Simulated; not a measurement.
# TaSb: a trial structure relaxed, part 3 of 4

Aim: relax a trial structure of TaSb and see where it ends.

DFT PBE, scalar-relativistic, plane waves, PAW.

### 4 Coarse relaxation, continued

The end of the coarse run is made exact in the group found at a tolerance of 0.06 Å and reduced to its primitive cell.

The input, input.yaml:

```yaml
crystal:
  lattice:
    - [4.4477896219, 0.0, 0.0]
    - [0.0, 3.3092701504, 0.0]
    - [-0.4792597425, 0.0, 7.1317885423]
  atoms:
    - { symbol: Ta, position: [0.2480817916, 0.75, 0.9615038118] }
    - { symbol: Ta, position: [0.7519182084, 0.25, 0.0384961882] }
    - { symbol: Sb, position: [0.7182135666, 0.75, 0.6973501816] }
    - { symbol: Sb, position: [0.2817864334, 0.25, 0.3026498184] }
basis:
  ecutwfc: 420
kpoints:
  mp_grid: { grid: [4, 6, 4] }
hamiltonian:
  xc: pbe
scf:
  occupations: { method: gaussian, width: 0.1 }
  lower_state_search: "off"
output:
  forces: true
  stress: true
  eigenvalues: true
relax:
  adjacent_minimum: "off"
  f_tol: 0.04
  max_steps: 70
  cell: { stress_tol: 0.4 }
```

The run is started by

```sh
$ dft run input.yaml --threads 1 --pin off --max-ram 2560MiB --backend cpu --events-out ev --progress --plain --runs-dir out
```

Standard output:

```text
Warning: RAYON_NUM_THREADS=1 ignored (pool sized by the plan → 1); use --threads N
Engine: dft, x86_64-unknown-linux-gnu
Pseudopotentials: kind: paw
Pseudopotential: Ta, paw, valence charge 13, recommended cutoff 420 eV (normal), Ta.paw
Pseudopotential: Sb, paw, valence charge 15, recommended cutoff 420 eV (normal), Sb.paw
Functional definition: PBE
  parameter kappa = 0.804
  parameter beta = 0.06672455060314922
  exchange = pbe_x(kappa = kappa, mu = beta*pi^2/3)
  correlation = pbe_c(beta = beta)
Crystal: 4 atoms, lattice volume = 104.972 Å³
Basis set: ecut = 420 eV, 2081 PW (Γ), exchange–correlation on 60×48×96 points (8 copies of the dense FFT grid, shifted against one another)
Bands: 34, of which v1, the nominal top of the filled ones, is band 28 counted from 1 (27 counted from 0)
Symmetry: 4 space group operations
Space group: P21/m (ITA 11), of the structure as read, at distance tolerance 4.7e-5 Å
k-points: 40 of 96
Non-local potential: Ta, projectors of the file, l = 0: 3, l = 1: 2, l = 2: 2, l = 3: 1
Non-local potential: Sb, projectors of the file, l = 0: 2, l = 1: 2, l = 2: 2, l = 3: 2
PAW form: soft (Blöchl's): semilocal exchange-correlation on the pseudo side does not see the compensation charge
PAW one-centre angular grid: Ta, 590 points (default); XC on 64 Gauss nodes
PAW one-centre angular grid: Sb, 590 points (default); XC on 64 Gauss nodes
Initial density: superposition of atomic densities (neutral atoms: chi_scale 0, normalization atom), corrected by the library's trained network
Initial wavefunctions: pseudopotential atomic-orbital guess
Functional: x = pbe(κ = 0.804, μ = 0.2195149727645171), c = pbe(β = 0.06672455060314922)
SCF iter   1: F=—  HF=-32832.156601 eV  |F-HF|=—  |Δ(HF+E_count)|=         —  Δρ=6.89e-3  dr2=3.32e-2  ethr=1.77e-3  ⟨swp⟩=6.1  Hψ=6000  notcnv=0
preconditioner: auto → LDOS  [metal: Δε(μ)=0.038 eV  Ē_g=5.631 eV  σ=0.100 eV  W_gap=0.21  n_scr=24 (ndim 8)  ℏωp=16.2 eV  f_vac=0.013  D(μ)=4.37/eV (n_scr^D=38)  β→1.0]
SCF iter   2: F=—  HF=-32832.154351 eV  |F-HF|=—  |Δ(HF+E_count)|=   2.25e-3  Δρ=1.96e-3  dr2=5.20e-3  ethr=5.93e-5  ⟨swp⟩=3.0  Hψ=2837  notcnv=0  defer=1
SCF iter   3: F=—  HF=-32832.153850 eV  |F-HF|=—  |Δ(HF+E_count)|=   5.01e-4  Δρ=8.35e-4  dr2=9.34e-4  ethr=9.29e-6  ⟨swp⟩=2.0  Hψ=2294  notcnv=0  defer=1
SCF iter   4: F=—  HF=-32832.153661 eV  |F-HF|=—  |Δ(HF+E_count)|=   1.89e-4  Δρ=3.03e-4  dr2=1.05e-4  ethr=1.67e-6  ⟨swp⟩=2.0  Hψ=2156  notcnv=0  defer=1
SCF iter   5: F=—  HF=-32832.153648 eV  |F-HF|=—  |Δ(HF+E_count)|=   1.33e-5  Δρ=9.05e-5  dr2=1.06e-5  ethr=1.87e-7  ⟨swp⟩=2.9  Hψ=2476  notcnv=0  defer=1
SCF iter   6: F=—  HF=-32832.153664 eV  |F-HF|=—  |Δ(HF+E_count)|=   1.62e-5  Δρ=2.77e-5  dr2=1.01e-6  ethr=1.90e-8  ⟨swp⟩=3.0  Hψ=2429  notcnv=0  defer=1
SCF iter   7: F=-32832.153664 eV  HF=-32832.153664 eV  |F-HF|=8.74e-9  |Δ(HF+E_count)|=   4.95e-8  Δρ=7.31e-6  dr2=6.19e-8  ethr=1.79e-10  ⟨swp⟩=6.2  Hψ=6467  notcnv=0
SCF 1 converged in 7 iterations: F = -32832.153664 eV  dr2 = 6.19e-8
relax step   1: F+E_penalty+E_count = -32832.15366377 eV  Δ(F+E_penalty+E_count) = +0.000e0 eV  max|allowed force component| = 5.220e-1 eV/Å  Δτ_max = 0.0000 Å  P = +0.254 GPa  Ω = 104.972 Å³  (7 SCF iters, dr2 threshold 1.00e-7 eV, accepted)
Crystal: 4 atoms, lattice volume = 105.242 Å³
Basis set: ecut = 420 eV, 2067 PW (Γ), exchange–correlation on 60×48×96 points (8 copies of the dense FFT grid, shifted against one another)
Initial density: handed on by an earlier stage of this run
Initial wavefunctions: those handed on with the density
iter 1 solved again at ethr=3.49e-4 eV; its pass at ethr=3.10e-3 eV (dr2=1.95e-1 eV) is discarded
SCF iter   1: F=—  HF=-32832.155038 eV  |F-HF|=—  |Δ(HF+E_count)|=         —  Δρ=1.15e-2  dr2=1.94e-1  ethr=3.49e-4  ⟨swp⟩=1.0  Hψ=7981  notcnv=0
preconditioner: auto → LDOS  [metal: Δε(μ)=0.036 eV  Ē_g=5.554 eV  σ=0.100 eV  W_gap=0.20  n_scr=24 (ndim 8)  ℏωp=16.2 eV  f_vac=0.012  D(μ)=2.77/eV (n_scr^D=18)  β→1.0]
SCF iter   2: F=—  HF=-32832.138141 eV  |F-HF|=—  |Δ(HF+E_count)|=   1.69e-2  Δρ=4.95e-3  dr2=5.10e-2  ethr=3.46e-4  ⟨swp⟩=2.6  Hψ=2717  notcnv=0  defer=1
SCF iter   3: F=—  HF=-32832.124477 eV  |F-HF|=—  |Δ(HF+E_count)|=   1.37e-2  Δρ=1.21e-3  dr2=2.14e-3  ethr=9.12e-5  ⟨swp⟩=2.0  Hψ=2657  notcnv=0  defer=2
SCF iter   4: F=—  HF=-32832.124202 eV  |F-HF|=—  |Δ(HF+E_count)|=   2.76e-4  Δρ=3.37e-4  dr2=1.14e-4  ethr=3.83e-6  ⟨swp⟩=2.0  Hψ=2180  notcnv=0  defer=2
SCF iter   5: F=—  HF=-32832.124208 eV  |F-HF|=—  |Δ(HF+E_count)|=   6.00e-6  Δρ=8.97e-5  dr2=6.74e-6  ethr=2.04e-7  ⟨swp⟩=2.0  Hψ=2317  notcnv=0  defer=2
SCF iter   6: F=-32832.124214 eV  HF=-32832.124214 eV  |F-HF|=2.66e-7  |Δ(HF+E_count)|=   6.09e-6  Δρ=2.15e-5  dr2=3.51e-7  ethr=7.14e-10  ⟨swp⟩=5.3  Hψ=6807  notcnv=0
SCF 2 converged in 6 iterations: F = -32832.124214 eV  dr2 = 3.51e-7
relax step   2: F+E_penalty+E_count = -32832.12421388 eV  Δ(F+E_penalty+E_count) = +2.945e-2 eV  max|allowed force component| = 6.780e-1 eV/Å  Δτ_max = 0.1237 Å  P = -0.190 GPa  Ω = 105.242 Å³  energy of the carried Pulay correction = -6.714e-5 eV  (6 SCF iters, dr2 threshold 4.00e-7 eV, rejected (line search))
Crystal: 4 atoms, lattice volume = 105.748 Å³
Basis set: ecut = 420 eV, 2085 PW (Γ), exchange–correlation on 60×48×96 points (8 copies of the dense FFT grid, shifted against one another)
iter 1 solved again at ethr=8.22e-5 eV; its pass at ethr=3.10e-3 eV (dr2=4.60e-2 eV) is discarded
SCF iter   1: F=—  HF=-32832.200958 eV  |F-HF|=—  |Δ(HF+E_count)|=         —  Δρ=6.76e-3  dr2=4.64e-2  ethr=8.22e-5  ⟨swp⟩=1.2  Hψ=7453  notcnv=0
preconditioner: auto → LDOS  [metal: Δε(μ)=0.042 eV  Ē_g=5.593 eV  σ=0.100 eV  W_gap=0.23  n_scr=24 (ndim 8)  ℏωp=16.1 eV  f_vac=0.013  D(μ)=3.91/eV (n_scr^D=32)  β→1.0]
SCF iter   2: F=—  HF=-32832.196984 eV  |F-HF|=—  |Δ(HF+E_count)|=   3.97e-3  Δρ=2.32e-3  dr2=8.25e-3  ethr=8.22e-5  ⟨swp⟩=2.1  Hψ=2671  notcnv=0
SCF iter   3: F=—  HF=-32832.194363 eV  |F-HF|=—  |Δ(HF+E_count)|=   2.62e-3  Δρ=6.70e-4  dr2=6.42e-4  ethr=1.47e-5  ⟨swp⟩=2.0  Hψ=2400  notcnv=0
SCF iter   4: F=—  HF=-32832.194286 eV  |F-HF|=—  |Δ(HF+E_count)|=   7.72e-5  Δρ=1.79e-4  dr2=4.34e-5  ethr=1.15e-6  ⟨swp⟩=2.0  Hψ=2379  notcnv=0
SCF iter   5: F=—  HF=-32832.194286 eV  |F-HF|=—  |Δ(HF+E_count)|=   2.79e-7  Δρ=5.89e-5  dr2=6.10e-6  ethr=7.75e-8  ⟨swp⟩=2.0  Hψ=2365  notcnv=0
SCF iter   6: F=—  HF=-32832.194288 eV  |F-HF|=—  |Δ(HF+E_count)|=   2.25e-6  Δρ=1.66e-5  dr2=2.30e-7  ethr=1.09e-8  ⟨swp⟩=3.0  Hψ=2467  notcnv=0
SCF iter   7: F=—  HF=-32832.194287 eV  |F-HF|=—  |Δ(HF+E_count)|=   1.17e-6  Δρ=6.05e-6  dr2=4.11e-8  ethr=4.10e-10  ⟨swp⟩=2.0  Hψ=2159  notcnv=0
SCF iter   8: F=—  HF=-32832.194287 eV  |F-HF|=—  |Δ(HF+E_count)|=   2.91e-9  Δρ=2.09e-6  dr2=3.80e-9  ethr=7.34e-11  ⟨swp⟩=2.0  Hψ=2153  notcnv=0
SCF iter   9: F=-32832.194287 eV  HF=-32832.194287 eV  |F-HF|=5.09e-11  |Δ(HF+E_count)|=   2.94e-9  Δρ=5.40e-7  dr2=3.33e-10  ethr=4.57e-12  ⟨swp⟩=4.6  Hψ=4301  notcnv=0
the search or the solves at the SCF's close seem to have found levels that the self-consistency loop had missed (the run counts 1). By its estimate they hold under 1e-12 electrons; where the run keeps them, the occupations were computed again with them
SCF 3 converged in 9 iterations: F = -32832.194287 eV  dr2 = 3.33e-10
relax step   3: F+E_penalty+E_count = -32832.19428665 eV  Δ(F+E_penalty+E_count) = -4.062e-2 eV  max|allowed force component| = 3.658e-2 eV/Å  Δτ_max = 0.0492 Å  P = +0.069 GPa  Ω = 105.748 Å³  energy of the carried Pulay correction = -1.929e-4 eV  (9 SCF iters, accepted)
Basis set: ecut = 420 eV, 2085 PW (Γ), exchange–correlation on 60×48×100 points (8 copies of the dense FFT grid, shifted against one another)
Initial wavefunctions: pseudopotential atomic-orbital guess (no wavefunctions were taken with the density)
iter 1 solved again at ethr=4.22e-8 eV; its pass at ethr=3.10e-3 eV (dr2=2.36e-5 eV) is discarded
SCF iter   1: F=—  HF=-32832.194305 eV  |F-HF|=—  |Δ(HF+E_count)|=         —  Δρ=1.23e-4  dr2=3.81e-7  ethr=4.22e-8  ⟨swp⟩=3.6  Hψ=9546  notcnv=0
preconditioner: auto → LDOS  [metal: Δε(μ)=0.020 eV  Ē_g=5.599 eV  σ=0.100 eV  W_gap=0.11  n_scr=24 (ndim 8)  ℏωp=16.1 eV  f_vac=0.013  D(μ)=3.81/eV (n_scr^D=28)  β→1.0]
SCF iter   2: F=—  HF=-32832.194501 eV  |F-HF|=—  |Δ(HF+E_count)|=   1.96e-4  Δρ=1.98e-6  dr2=4.27e-9  ethr=6.80e-10  ⟨swp⟩=2.0  Hψ=1749  notcnv=0
SCF iter   3: F=-32832.194501 eV  HF=-32832.194501 eV  |F-HF|=1.53e-10  |Δ(HF+E_count)|=  6.04e-10  Δρ=5.69e-7  dr2=3.46e-10  ethr=4.57e-12  ⟨swp⟩=7.1  Hψ=5641  notcnv=0
SCF 4 converged in 3 iterations: F = -32832.194501 eV  dr2 = 3.46e-10
relax step   4: F+E_penalty+E_count = -32832.19450099 eV  Δ(F+E_penalty+E_count) = -2.143e-4 eV  max|allowed force component| = 3.659e-2 eV/Å  Δτ_max = 0.0000 Å  P = +0.070 GPa  Ω = 105.748 Å³  stress off target by 3.73e-1 GPa  SCF on the basis re-selected at this cell (its energy is not comparable with the rows above)  (3 SCF iters)
basis re-selected at this cell: Δ(F+E_penalty+E_count) = -2.143e-4 eV, ΔP = +0.001 GPa vs the last step (what re-selecting the basis moved, of the pressure what is left beyond the Pulay correction that the steps carried, after the strain that the cell walked since its last selection, with what the two solves' SCF thresholds leave and, on support functions, any second-order correction that the steps lacked; it is no measure of the basis error at this ecutwfc). The dense FFT grid was sized anew with the basis: this SCF ran on 30×24×50 points, the steps before it on 30×24×48, so part of this shift can come from that change (see relax.cell in the input reference). This SCF's stress stands 3.73e-1 GPa from its target on what of the cell is left free (relax.cell.stress_tol is 4.00e-1 GPa) and its largest allowed force component is 3.66e-2 eV/Å (relax.f_tol is 4.00e-2 eV/Å): within both
SCF converged after 3 iterations
Free energy (F): -32832.194501 eV
Harris-Foulkes:  -32832.194501 eV  (|F-HF|=1.53e-10)
Internal energy: -32832.175463 eV  (E = F + TS)
E sigma→0 (E₀):  -32832.184982 eV
Entropy (-TS):   -0.019038 eV (-4.759 meV/atom)
Fermi energy:    11.596918 eV
--- Per-component energies (eV) ---
  E_band       = -677.059658
  E_kinetic    = 1145.000899
  E_local      = -5386.066669  (includes V_loc(G=0)·N_el)
  E_nonlocal   = 754.516764
  E_hartree    = 2312.373044
  E_xc         = -712.425489
  E_vxc        = -598.760071  (∫ρ·V_xc dr)
  E_paw        = -25944.866675  (= ΣΔE_a)
  E_vpaw       = -1216.497638  (= ΣTr[D̂ρ^β])
  E_aug_tail   = 0.000287  (compensation charges beyond the density's cutoff)
  E_ewald      = -5000.707625
  E_smearing   = -0.019038  (= −TS)
  E_closure    = -0.000000  (closes the sum)
  Σ components = -32832.194501   (vs F -32832.194501, Δ=0.00e0)
--- Forces (eV/Å), atoms counted from 1 ---
  atom   1  Ta     0.00585143     0.00000000     0.02608132
  atom   2  Ta    -0.00585143    -0.00000000    -0.02608132
  atom   3  Sb     0.01510208    -0.00000000     0.03658946
  atom   4  Sb    -0.01510208     0.00000000    -0.03658946
  max |Σ_I F_I| component: 0.00e0 eV/Å
--- Stress (GPa, compression-positive) ---
        0.000806       0.000000       0.174850
        0.000000      -0.081706       0.000000
        0.174850       0.000000       0.290375
  P = ⅓ Tr σ = 0.0698 GPa (0.698 kbar)
--- Band table (eV; the first three rows and the last of 40) ---
  k-point 0: bands = ["-56.1986", "-56.0926", "-23.0565", "-22.8952", "-22.7997", "-22.7264", "-22.3028", "-22.1165", "-17.0803", "-17.0789", "-16.9991", "-16.9962", "-16.9477", "-16.9462", "-16.8880", "-16.8859", "-16.8806", "-16.8742", "0.6374", "2.0289", "5.8775", "7.9429", "8.5584", "9.9153", "10.5409", "10.7589", "10.7752", "11.9690", "12.3606", "13.4349", "13.5188", "13.8781", "15.1250", "15.2134"]
  k-point 1: bands = ["-56.1986", "-56.0926", "-23.0565", "-22.8953", "-22.7997", "-22.7264", "-22.3028", "-22.1165", "-17.0802", "-17.0791", "-17.0004", "-16.9949", "-16.9477", "-16.9462", "-16.8907", "-16.8838", "-16.8793", "-16.8748", "0.7843", "1.7576", "6.2683", "7.7598", "8.4416", "9.7610", "10.2313", "10.7752", "11.4336", "11.9258", "12.4225", "13.4933", "13.6399", "13.9020", "14.5949", "15.3578"]
  k-point 2: bands = ["-56.1986", "-56.0926", "-23.0565", "-22.8953", "-22.7997", "-22.7264", "-22.3028", "-22.1165", "-17.0800", "-17.0793", "-17.0012", "-16.9940", "-16.9476", "-16.9463", "-16.8923", "-16.8813", "-16.8798", "-16.8751", "1.0936", "1.3375", "6.9521", "7.2509", "8.3446", "9.4489", "10.4729", "10.7752", "11.6990", "11.8854", "12.6152", "13.4906", "13.6965", "13.9207", "14.0397", "15.7008"]
  k-point 39: bands = ["-56.1375", "-56.1375", "-23.0705", "-23.0705", "-22.8258", "-22.8258", "-22.2264", "-22.2264", "-17.0247", "-17.0247", "-16.9842", "-16.9842", "-16.9743", "-16.9743", "-16.8866", "-16.8866", "-16.8732", "-16.8732", "3.5693", "3.5693", "7.0669", "7.0669", "8.8520", "8.8520", "9.8741", "9.8741", "10.6551", "10.6551", "11.2073", "11.2073", "13.2052", "13.2052", "14.6879", "14.6879"]
--- Relaxed structure (3 steps of the walk, 2 accepted, 1 SCFs on fresh bases) ---
  F+E_penalty+E_count = -32832.19450099 eV   max|allowed force component| = 3.659e-2 eV/Å   (the final SCF, on the basis selected at the relaxed cell)
  cell:  # Å, volume = 105.7485 Å³
    - [4.4643180268840394, 0.0, 0.02205156841760581]
    - [0.0, 3.2792725746033584, 0.0]
    - [-0.44568222724871837, 0.0, 7.221193892628585]
  atoms:
    - { symbol: Ta, position: [0.24744180508675767, 0.7500000000000002, 0.9546080251565222] }
    - { symbol: Ta, position: [0.7525581949132423, 0.25000000000000006, 0.04539197484347785] }
    - { symbol: Sb, position: [0.7233526957847283, 0.7500000000000002, 0.7020202745155192] }
    - { symbol: Sb, position: [0.2766473042152717, 0.25000000000000006, 0.2979797254844809] }
```

Wall time 56 s (1 thread of Intel Xeon at 2.70GHz, shared host); peak memory 0.46 GiB.

The steps of the relaxation:

| step | E - E(step 1) (eV/cell) | largest force component (eV/Å) | pressure (GPa) | volume (Å³) |
| --- | --- | --- | --- | --- |
| 1 | 0.0000 | 0.5220 | 0.25 | 104.97 |
| 2 | 0.0294 | 0.6780 | -0.19 | 105.24 |
| 3 | -0.0406 | 0.0366 | 0.07 | 105.75 |
| 4 | -0.0408 | 0.0366 | 0.07 | 105.75 |

Step 1 is the start. Step 4 repeats the geometry before it on a plane-wave basis chosen anew for that cell, so its energy need not be comparable with the rows above. Step 2 was tried and not accepted.

|  | before | after | change |
| --- | --- | --- | --- |
| a (Å) | 4.448 | 4.464 | +0.4 % |
| b (Å) | 3.309 | 3.279 | -0.9 % |
| c (Å) | 7.148 | 7.235 | +1.2 % |
| β (°) | 93.84 | 93.25 | -0.6 % |
| volume (Å³/atom) | 26.24 | 26.44 | +0.7 % |
| shortest distance (Å) | 2.810 | 2.835 | +0.9 % |
| space group (0.01 Å) | P2_1/m | P2_1/m | same |

Forces and stress were held to the start's 4 operations: a distortion of lower symmetry was not tested.

(Part 3 of 4 ends here.)
